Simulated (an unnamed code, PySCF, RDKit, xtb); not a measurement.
**B2NH5O: from the formula to a structure**

Given the formula B2NH5O and nothing else, which arrangement of the atoms is the most stable in the gas at 298.15 K, and what are its properties?

Plan: many cheap relaxations first (GFN2-xTB), then density-functional screening, relaxation at BLYP-D3(BJ)/def2-SVP, vibrations and a final energy. The numbers are computed, not measured.

7 further runs of the same task are left out: 7 set aside as unsound or not needed.

## Step 1: Candidates

A program enumerates the bonding patterns with one Lewis structure each (two rings at most, one unusual centre or charged pair), with their diastereomers. O–O, O–halogen and N–halogen bonds and N–N–N chains are not drawn. That gives 68 candidates.

c013 B=N[OH+][BH3-]; c024 BN(B)O; c047 OB1[BH2-][NH2+]1; c057 B[N@]1[BH2-][OH+]1; c081 BBON; c107 [BH+][BH2-]ON; c117 B=[O+][BH2-]N; c124 BNBO; c148 [BH3-][O+]1BN1; c153 B[B@@H-]1N[OH+]1; c165 B/N=[BH-]/[OH2+]; c245 B1[BH2-][NH2+]O1; c285 B=[N+]([BH3-])O; c294 NB1[BH2-][OH+]1; c308 B[OH+][BH-]=N; c309 N/B=[BH-]/[OH2+]; c357 [BH3-]/[NH+]=B\O; c361 O[N@@H+]1B[BH2-]1; c374 B1N[BH2-][OH+]1; c393 [BH3-]/[O+]=B\N; c396 [NH3+][B@@H-]1BO1; c398 N[B@@H-]1B[OH+]1; c405 B[N+]([BH3-])=O; c413 B/N=[BH-]\[OH2+]; c415 [BH+][B@H-](N)O; c416 BOBN; c440 B[N@@H+]1[BH2-]O1; c441 BB[NH2+][O-]; c456 B=[BH-][NH2+]O; c458 [BH3-]/[O+]=B/N; c461 B=[BH-][OH+]N; c474 N[O+]1B[BH2-]1; c484 B1[NH2+][BH2-]O1; c491 NBBO; c497 B/N=[O+]/[BH3-]; c505 BBNO; c506 B=[B-](N)[OH2+]; c516 B=[NH+][BH2-]O; c548 [NH3+]/[BH-]=B/O; c556 BB(N)O; and 28 more.

Candidates are built by distance geometry, with a force field where one applies, in up to four conformers (letters a to d). 3 starts with atoms placed at random are added, to find patterns that the rules miss.

## Step 2: Search with GFN2-xTB

All 92 starts are relaxed the same way. One of them, c881a (enumerated, embedded by distance geometry and UFF), in full:

Input file start.xyz:

```xyz
9
c881a
B     -2.686532     1.053309     0.194593
B     -0.275018     1.417811    -1.406600
N      0.198857    -1.231164     0.940909
O     -1.303727     1.473695     0.049133
H     -3.084969     0.629811    -0.867889
H     -3.365541     1.927676     0.482853
H     -2.769531     0.201164     1.004209
H     -0.821528     1.836500     0.798441
H     -0.279059    -0.842327     1.795997
```

Command:

```console
$ xtb start.xyz --gfn 2 --opt
```

Log (excerpt; [...] marks lines left out):

```text
* xtb version 6.7.1
[...]
          :  # basis functions                  21          :
[...]
          :  # electrons                        22          :
[...]
          :  Hamiltonian                  GFN2-xTB          :
[...]
          :  net charge                          0          :
          :  unpaired electrons                  0          :
[...]
   *** convergence criteria satisfied after 39 iterations ***
[...]
   *** GEOMETRY OPTIMIZATION CONVERGED AFTER 54 ITERATIONS ***
[...]
   *** convergence criteria satisfied after 3 iterations ***
[...]
         ::                     SUMMARY                     ::
         :::::::::::::::::::::::::::::::::::::::::::::::::::::
         :: total energy             -12.035255715921 Eh    ::
         :: gradient norm              0.000328334208 Eh/a0 ::
         :: HOMO-LUMO gap              5.792641342687 eV    ::
         ::.................................................::
         :: SCC energy               -12.192348270569 Eh    ::
         :: -> isotropic ES            0.084048373762 Eh    ::
         :: -> anisotropic ES          0.008292909889 Eh    ::
         :: -> anisotropic XC          0.004758040544 Eh    ::
         :: -> dispersion             -0.003954326066 Eh    ::
         :: repulsion energy           0.157092554648 Eh    ::
         :: add. restraining           0.000000000000 Eh    ::
         :: total charge               0.000000000000 e     ::
         :::::::::::::::::::::::::::::::::::::::::::::::::::::
[...]
        11        2.0000           -0.3769766             -10.2581 (HOMO)
        12                         -0.1641010              -4.4654 (LUMO)
[...]
          | TOTAL ENERGY              -12.035255715921 Eh   |
          | GRADIENT NORM               0.000328334208 Eh/α |
          | HOMO-LUMO GAP               5.792641342687 eV   |
           -------------------------------------------------
[...]
```

## Step 3: The minima found

85 of the 92 relaxations converged; 27 ended on a minimum already found. 58 distinct structures remain, the lowest 22 here:

| label | start | SMILES after | spin | energy (kcal/mol) | note |
| --- | --- | --- | --- | --- | --- |
| c416a | drawn | BOBN | singlet | 0.0 |  |
| c124b | drawn | BNBO | singlet | 8.4 |  |
| c124a | drawn | BNBO | singlet | 10.2 |  |
| c484a | drawn | [NH2]1[BH]2[O][BH2]12 ‡ | singlet | 18.3 | bonds changed |
| c374b | drawn | B1N[BH2-][OH+]1 | singlet | 27.0 |  |
| c117b | drawn | B=O.BN | singlet | 27.5 | fell apart |
| c701a | drawn | B=O.BN | singlet | 27.5 | fell apart |
| c865a | drawn | [BH3-][NH2+]B=O | singlet | 31.8 |  |
| c675a | drawn | [NH3+][BH2-]B=O | singlet | 48.2 | bonds changed |
| c906a | drawn | NBBO | singlet | 48.3 | bonds changed |
| c308b | drawn | B=N.BO | singlet | 48.4 | fell apart |
| c910 | random and drawn | NBBO | singlet | 48.4 |  |
| c516a | drawn | B=N.BO | singlet | 50.6 | fell apart |
| c516b | drawn | B=N.BO | singlet | 50.8 | fell apart |
| c881a | drawn | [BH3-][OH+]B=N | singlet | 52.7 |  |
| c556a | drawn | BB(N)O | singlet | 56.9 |  |
| c808b | drawn | [BH][N][BH2].[OH2] ‡ | singlet | 57.3 | loosely bound |
| c647b | drawn | BNOB | singlet | 57.6 |  |
| c413a | drawn and random | B=NB.O | singlet | 59.2 | fell apart |
| c308a | drawn | B[OH+][BH-]=N | singlet | 59.9 |  |
| c415a | drawn | OB1[BH2-][NH2+]1 | singlet | 61.9 | bonds changed |
| c047a | drawn | OB1[BH2-][NH2+]1 | singlet | 62.6 |  |

‡ marks the bonded skeleton alone, with all bonds drawn single: no Lewis structure was assigned that passes a check against the bond lengths.

## Step 4: Second filter: single points

A choice of the minima (the low ones first, few conformers of a pattern, up to a cap) and the lowest that fell apart get a single point at r2SCAN-D4/def2-SVP on the tight-binding geometry, and one at HF/STO-3G for comparison. The lowest singlets are also tried as triplets at the same geometry (label ending in t). The first, c416a:

Input file input.yaml:

```yaml
crystal:
  periodic: [false, false, false]
  atoms:
    - {symbol: B, position_ang: [-0.931344, -1.554042, -1.172754]}
    - {symbol: B, position_ang: [0.030983, -0.775854, 1.133064]}
    - {symbol: "N", position_ang: [0.538825, 0.524442, 1.277687]}
    - {symbol: O, position_ang: [-0.455420, -1.179365, -0.028565]}
    - {symbol: H, position_ang: [-0.219456, -2.061208, -1.973291]}
    - {symbol: H, position_ang: [-2.079520, -1.392903, -1.416490]}
    - {symbol: H, position_ang: [0.041228, -1.508723, 2.054175]}
    - {symbol: H, position_ang: [0.554917, 1.186807, 0.521309]}
    - {symbol: H, position_ang: [0.921113, 0.884985, 2.131665]}
basis:
  gaussian: {orbitals: def2-SVP}
scf: {lower_state_search: "off"}
hamiltonian: {xc: r2scan, dispersion: d4}
```

Command:

```console
$ dft run input.yaml --threads 2 --pin off --max-ram 4350MiB --events-out events.jsonl --progress --plain --runs-dir runs
```

Log (excerpt; [...] marks lines left out):

```text
Warning: RAYON_NUM_THREADS=2 ignored (pool sized by the plan → 2); use --threads N
Functional definition: r2SCAN
  name "r2SCAN"
[...]
913 factors; their error is unknown
[...]
mean field -4967.35024003 eV, -182.5467543300 hartree, gradient 4.3e-6 eV, S^2 0.000000; 0 other end points of the search recorded, 0 dependent functions left out
reference -4967.35025040 eV, -182.5467547114 hartree; 15, 15 occupied and 66, 66 virtual orbitals, 913 factors
Total energy: -4967.37936842 eV, -182.5478247788 hartree
Checks for a lower state left out: stability, starts, cluster_reference, orbital_swaps, neighbouring_geometries, increment
```

It took 1.7 s on 2 threads of Arm Neoverse V1, shared host.

Relative energies in kcal/mol, each column from its lowest structure that stays in one piece:

| label | SMILES | spin | GFN2-xTB | HF/STO-3G | r2SCAN-D4/def2-SVP |
| --- | --- | --- | --- | --- | --- |
| c124a | BNBO | singlet | 10.2 | 3.3 | 0.0 |
| c124b | BNBO | singlet | 8.4 | 3.1 | 0.9 |
| c416a | BOBN | singlet | 0.0 | 0.0 | 1.6 |
| c484a | [NH2]1[BH]2[O][BH2]12 ‡ | singlet | 18.3 | 2.0 | 11.8 |
| c374b | B1N[BH2-][OH+]1 | singlet | 27.0 | 14.6 | 25.4 |
| c117b | B=O.BN | singlet | 27.5 | 49.2 | 34.1 |
| c865a | [BH3-][NH2+]B=O | singlet | 31.8 | 46.8 | 38.9 |
| c416at | BOBN | triplet | – | – | 115.4 |
| c124at | BNBO | triplet | – | – | 133.6 |

‡ marks the bonded skeleton alone, with all bonds drawn single: no Lewis structure was assigned that passes a check against the bond lengths.

## Step 5: A second chance for lost patterns

Some ordinary bonding patterns rearranged or fell apart under GFN2-xTB. Their starts are relaxed at r2SCAN-D4/def2-SVP instead (label ending in r). The first, c357ar:

Input file input.yaml:

```yaml
crystal:
  periodic: [false, false, false]
  atoms:
    - {symbol: B, position_ang: [-2.526516, 0.887209, 0.546729]}
    - {symbol: B, position_ang: [-1.051990, -0.586542, 1.282465]}
    - {symbol: N, position_ang: [-1.414443, 0.411622, 1.462711]}
    - {symbol: O, position_ang: [-0.222072, 0.862744, -2.309048]}
    - {symbol: H, position_ang: [-2.740798, 0.179680, -0.307514]}
    - {symbol: H, position_ang: [-2.135208, 1.958775, 0.064848]}
    - {symbol: H, position_ang: [-3.500619, 1.113063, 1.193600]}
    - {symbol: H, position_ang: [-1.124981, 0.929157, 2.285895]}
    - {symbol: H, position_ang: [0.165886, 0.687239, -1.376205]}
basis:
  gaussian:
    orbitals: def2-SVP
hamiltonian:
  xc: r2scan
  dispersion: d4
scf:
  lower_state_search: off
relax:
  f_tol: 0.01
```

Command:

```console
$ dft run input.yaml --threads 2 --pin off --max-ram 4350MiB --events-out events.jsonl --progress --plain --runs-dir runs
```

Log (excerpt; [...] marks lines left out):

```text
Warning: RAYON_NUM_THREADS=2 ignored (pool sized by the plan → 2); use --threads N
[...]
[... 2 set-up lines as earlier in the session ...]
[...]
913 factors; their error is unknown
[...]
mean field -4953.40679097 eV, -182.0343420285 hartree, gradient 1.2e-6 eV, S^2 0.000000; 0 other end points of the search recorded, 0 dependent functions left out
[...]
reference -4953.40680038 eV, -182.0343423743 hartree; 15, 15 occupied and 66, 66 virtual orbitals, 913 factors
[...]
Atom 5 at    -0.799875     2.007926    -0.538007 Å, force    -0.000454     0.000581    -0.000329 eV/Å
Atom 6 at    -3.133794     1.550633     0.585167 Å, force     0.005469    -0.002871    -0.001993 eV/Å
Atom 7 at    -1.272954     0.977887     2.203425 Å, force     0.001792     0.001140     0.002374 eV/Å
Atom 8 at    -0.823942     0.641286    -1.249190 Å, force    -0.000920     0.001408     0.000175 eV/Å
Dipole moment:     0.259183     0.934952    -0.298675 e Å
Checks for a lower state left out: stability, starts, cluster_reference, orbital_swaps, neighbouring_geometries, increment
```

Run time: 41 s. Hardware: 2 threads of Arm Neoverse V1, shared host.

Energies at r2SCAN-D4/def2-SVP after that relaxation, from the lowest structure of the screen (which was not relaxed at this level):

| label | SMILES | spin | energy (kcal/mol) |
| --- | --- | --- | --- |
| c357ar | [B][NH][BH2][OH2] ‡ | singlet | 100.7 |
| c361ar | [OH][NH]1[BH]2[H][BH]21 ‡ | singlet | 126.2 |
| c456ar | B=[BH-][NH2+]O | singlet | 171.1 |

‡ marks the bonded skeleton alone, with all bonds drawn single: no Lewis structure was assigned that passes a check against the bond lengths.

## Step 6: Relaxing the best candidates

4 candidates are relaxed at BLYP-D3(BJ)/def2-SVP (chosen among the lowest in one piece). The first, c124a:

Input file input.yaml:

```yaml
crystal:
  periodic: [false, false, false]
  atoms:
    - {symbol: B, position_ang: [-0.188300, 1.151304, 2.464092]}
    - {symbol: B, position_ang: [-1.308294, -0.767714, 1.208324]}
    - {symbol: N, position_ang: [-1.078192, 0.601161, 1.536795]}
    - {symbol: O, position_ang: [-2.233904, -1.011052, 0.257895]}
    - {symbol: H, position_ang: [0.487741, 0.431289, 3.090907]}
    - {symbol: H, position_ang: [-0.138548, 2.314590, 2.595805]}
    - {symbol: H, position_ang: [-1.653881, 1.241569, 1.005259]}
    - {symbol: H, position_ang: [-0.707111, -1.617735, 1.755306]}
    - {symbol: H, position_ang: [-2.389950, -1.927097, 0.036837]}
basis:
  gaussian: {orbitals: def2-SVP}
scf: {lower_state_search: off}
relax: {f_tol: 0.003}
hamiltonian: {xc: {name: BLYP}, dispersion: d3bj}
```

Command:

```console
$ dft run input.yaml --threads 2 --pin off --max-ram 4350MiB --events-out events.jsonl --progress --plain --runs-dir runs
```

Log (excerpt; [...] marks lines left out):

```text
Warning: RAYON_NUM_THREADS=2 ignored (pool sized by the plan → 2); use --threads N
[...]
Functional definition: BLYP
  name "BLYP"
[...]
913 factors; their error is unknown
[...]
mean field -4968.49812199 eV, -182.5889382140 hartree, gradient 4.5e-6 eV, S^2 0.000000; 0 other end points of the search recorded, 0 dependent functions left out
[...]
reference -4968.49844188 eV, -182.5889499698 hartree; 15, 15 occupied and 66, 66 virtual orbitals, 913 factors
[...]
Atom 5 at    -0.109378     2.351729     2.629481 Å, force    -0.000153     0.000124    -0.000181 eV/Å
Atom 6 at    -1.669870     1.303523     0.989909 Å, force    -0.000505     0.000085    -0.000489 eV/Å
Atom 7 at    -0.699434    -1.625242     1.757630 Å, force     0.000023     0.000200     0.000047 eV/Å
Atom 8 at    -2.360659    -1.988632     0.065115 Å, force     0.000033     0.000366     0.000057 eV/Å
Dipole moment:    -0.247305    -0.262113    -0.266582 e Å
Checks for a lower state left out: stability, starts, cluster_reference, orbital_swaps, neighbouring_geometries, increment
```

Run time: 5.1 s. Hardware: 2 threads of Arm Neoverse V1, shared host.

Energy change by step (eV): 0.0000, -0.0924, -0.1056, -0.1079, -0.1080, -0.1080.

After the run. Bond lengths: B1–N3 1.418 Å, B2–N3 1.444 Å, B2–O4 1.370 Å, B1–H5 1.212 Å, B1–H6 1.214 Å, N3–H7 1.028 Å, B2–H8 1.214 Å, O4–H9 0.974 Å. Angles: B1–N3–B2 127.3°, N3–B2–O4 117.5°, B1–N3–H7 117.6°, B2–N3–H7 115.1°, N3–B1–H5 119.1°, N3–B1–H6 119.4°, N3–B2–H8 120.0°, O4–B2–H8 122.5°, B2–O4–H9 112.6°, H5–B1–H6 121.5°.

## Step 7: Ranking at BLYP-D3(BJ)/def2-SVP

| label | spin | r2SCAN-D4/def2-SVP (kcal/mol) | BLYP-D3(BJ)/def2-SVP, relaxed (kcal/mol) | time | note |
| --- | --- | --- | --- | --- | --- |
| c416a | singlet | 1.6 | 0.0 | 21 s |  |
| c124a | singlet | 0.0 | 1.2 | 5.1 s |  |
| c124b | singlet | 0.9 | 1.9 | 6 s |  |
| c484a | singlet | 11.8 | 14.6 | 7.8 s | rearranged to B1[NH2+][BH2-]O1 |

c416a: Bond lengths: B2–N3 1.405 Å, B1–O4 1.347 Å, B2–O4 1.386 Å, B1–H5 1.216 Å, B1–H6 1.220 Å, B2–H7 1.213 Å, N3–H8 1.022 Å, N3–H9 1.019 Å. Angles: N3–B2–O4 120.2°, B1–O4–B2 145.6°, B2–N3–H8 123.4°, B2–N3–H9 122.4°, N3–B2–H7 120.5°, O4–B2–H7 119.3°, O4–B1–H5 118.0°, O4–B1–H6 120.1°, H8–N3–H9 114.3°, H5–B1–H6 121.8°.

c124a: Bond lengths: B1–N3 1.418 Å, B2–N3 1.444 Å, B2–O4 1.370 Å, B1–H5 1.212 Å, B1–H6 1.214 Å, N3–H7 1.028 Å, B2–H8 1.214 Å, O4–H9 0.974 Å. Angles: B1–N3–B2 127.3°, N3–B2–O4 117.5°, B1–N3–H7 117.6°, B2–N3–H7 115.1°, N3–B1–H5 119.1°, N3–B1–H6 119.4°, N3–B2–H8 120.0°, O4–B2–H8 122.5°, B2–O4–H9 112.6°, H5–B1–H6 121.5°.

c124b: Bond lengths: B1–N3 1.413 Å, B2–N3 1.463 Å, B2–O4 1.359 Å, B1–H5 1.220 Å, B1–H6 1.211 Å, N3–H7 1.025 Å, B2–H8 1.212 Å, O4–H9 0.980 Å. Angles: B1–N3–B2 127.6°, N3–B2–O4 122.3°, B1–N3–H7 117.3°, B2–N3–H7 115.2°, N3–B1–H5 119.0°, N3–B1–H6 120.9°, N3–B2–H8 119.8°, O4–B2–H8 117.9°, B2–O4–H9 111.9°, H5–B1–H6 120.2°.

c484a: Bond lengths: B1–N3 1.560 Å, B2–N3 1.683 Å, B1–O4 1.323 Å, B2–O4 1.547 Å, B1–H5 1.209 Å, N3–H6 1.030 Å, N3–H7 1.030 Å, B2–H8 1.220 Å, B2–H9 1.220 Å. Some angles: B1–N3–B2 79.3°, N3–B1–O4 101.2°, N3–B2–O4 87.3°, B1–O4–B2 92.1°, B1–N3–H6 116.5°, B1–N3–H7 116.5°, B2–N3–H6 117.3°, B2–N3–H7 117.3°, N3–B1–H5 127.4°, O4–B1–H5 131.5°.

## Step 8: Harmonic analysis of the finalists

The lowest few in one piece go on as finalists (c484a drops out). Harmonic vibrations at BLYP-D3(BJ)/def2-SVP test each finalist and give the zero-point energy and the thermal terms. The first, c416a:

Input file input.yaml:

```yaml
crystal:
  periodic: [false, false, false]
  atoms:
    - symbol: B
      position_ang: [-0.881494, -1.582378, -1.184300]
    - symbol: B
      position_ang: [0.095134, -0.781942, 1.100129]
    - symbol: N
      position_ang: [0.491358, 0.553078, 1.283007]
    - symbol: O
      position_ang: [-0.031616, -1.302840, -0.177662]
    - symbol: H
      position_ang: [-0.438708, -2.147668, -2.166233]
    - symbol: H
      position_ang: [-2.055675, -1.261373, -1.101570]
    - symbol: H
      position_ang: [-0.090855, -1.505194, 2.056367]
    - symbol: H
      position_ang: [0.671061, 1.196657, 0.509944]
    - symbol: H
      position_ang: [0.642121, 0.955799, 2.207118]
basis:
  gaussian: {orbitals: def2-SVP}
hamiltonian: {xc: {name: BLYP}, dispersion: d3bj}
scf: {lower_state_search: "off"}
phonons: {}
```

Command:

```console
$ dft run input.yaml --threads 2 --pin off --max-ram 4350MiB --events-out events.jsonl --progress --plain --runs-dir runs
```

Log (excerpt; [...] marks lines left out):

```text
Warning: RAYON_NUM_THREADS=2 ignored (pool sized by the plan → 2); use --threads N
[... 2 set-up lines as earlier in the session ...]
[...]
913 factors; their error is unknown
[...]
mean field -4968.67843316 eV, -182.5955645275 hartree, gradient 2.1e-6 eV, S^2 0.000000; 0 other end points of the search recorded, 0 dependent functions left out
[...]
reference -4968.67877730 eV, -182.5955771742 hartree; 15, 15 occupied and 66, 66 virtual orbitals, 913 factors
[...]
Atom 7 at     0.671061     1.196657     0.509944 Å, force     0.000004     0.000454    -0.000186 eV/Å
Atom 8 at     0.642121     0.955799     2.207118 Å, force     0.000500     0.000623     0.000269 eV/Å
Dipole moment:     0.158078     0.476873     0.251041 e Å
Vibrations: 55.77 105.44 278.83 453.29 471.24 610.08 800.07 883.30 977.49 993.41 1034.93 1114.13 1219.87 1345.11 1466.41 1550.06 2465.96 2553.47 2557.36 3488.64 3595.23 cm⁻¹, zero-point energy 1.737024 eV
Checks for a lower state left out: stability, starts, cluster_reference, orbital_swaps, neighbouring_geometries, increment
```

Run time: 33 s. Hardware: 2 threads of Arm Neoverse V1, shared host.

## Step 9: Thermal terms of the finalists

At 298.15 K and 1 atm, ideal gas, rigid rotor and harmonic oscillator:

| label | SMILES | spin | point group | lowest mode (cm⁻¹) | zero-point (kcal/mol) | G − E (kcal/mol) |
| --- | --- | --- | --- | --- | --- | --- |
| c416a | BOBN | singlet | C1 | 56 | 40.1 | 21.8 |
| c124a | BNBO | singlet | Cs | 147 | 41.0 | 24.2 |
| c124b | BNBO | singlet | Cs | 196 | 41.0 | 24.2 |

Chiral structures get −RT ln 2 for their mirror image.

## Step 10: Last filter: a higher level

Each finalist gets a single point at CCSD(T)/def2-TZVP.

c416a, CCSD(T)/def2-TZVP:

Input file input.yaml:

```yaml
basis:
  gaussian:
    orbitals: def2-TZVP
crystal:
  periodic: [false, false, false]
  atoms:
    - {symbol: B, position_ang: [-0.881494, -1.582378, -1.184300]}
    - {symbol: B, position_ang: [0.095134, -0.781942, 1.100129]}
    - {symbol: "N", position_ang: [0.491358, 0.553078, 1.283007]}
    - {symbol: O, position_ang: [-0.031616, -1.302840, -0.177662]}
    - {symbol: H, position_ang: [-0.438708, -2.147668, -2.166233]}
    - {symbol: H, position_ang: [-2.055675, -1.261373, -1.101570]}
    - {symbol: H, position_ang: [-0.090855, -1.505194, 2.056367]}
    - {symbol: H, position_ang: [0.671061, 1.196657, 0.509944]}
    - {symbol: H, position_ang: [0.642121, 0.955799, 2.207118]}
correlation:
  method: ccsd_t
  frozen_orbitals: {B: 1, "N": 1, H: 0, O: 1}
```

Command:

```console
$ dft run input.yaml --threads 2 --pin off --max-ram 4350MiB --events-out events.jsonl --progress --plain --runs-dir runs
```

Log (excerpt; [...] marks lines left out):

```text
Warning: RAYON_NUM_THREADS=2 ignored (pool sized by the plan → 2); use --threads N
Functional definition: HF
  name "HF"
[...]
1051 factors; integrals over basis functions are off by at most 1.1e-3 eV
[...]
mean field -4946.75713309 eV, -181.7899716087 hartree, gradient 1.5e-6 eV, S^2 0.000000; 0 other end points of the search recorded, 0 dependent functions left out
4 core orbitals not correlated: weight in the atoms' cores, before any rotation towards them, 1.000 or more for the frozen orbitals, at most 0.000 for the correlated occupied ones
reference -4946.75713309 eV, -181.7899716087 hartree; 11, 11 occupied and 139, 139 virtual orbitals, 1051 factors
second order -17.29840895 eV of doubles, -0.00000000 eV of singles
cycle   1  -17.63802629 eV  change   -3.4e-1 eV  update   9.4e-2
[...]
cycle   9  -18.17413357 eV  change   -1.7e-5 eV  update   2.3e-5
perturbative correction -0.66209024 eV, -0.0243313677 hartree
Total energy: -4965.59335690 eV, -182.4821900660 hartree
```

It took 26 s on 2 threads of Arm Neoverse V1, shared host; peak memory 1.2 GiB.

(Continued in part 2 of 2.)
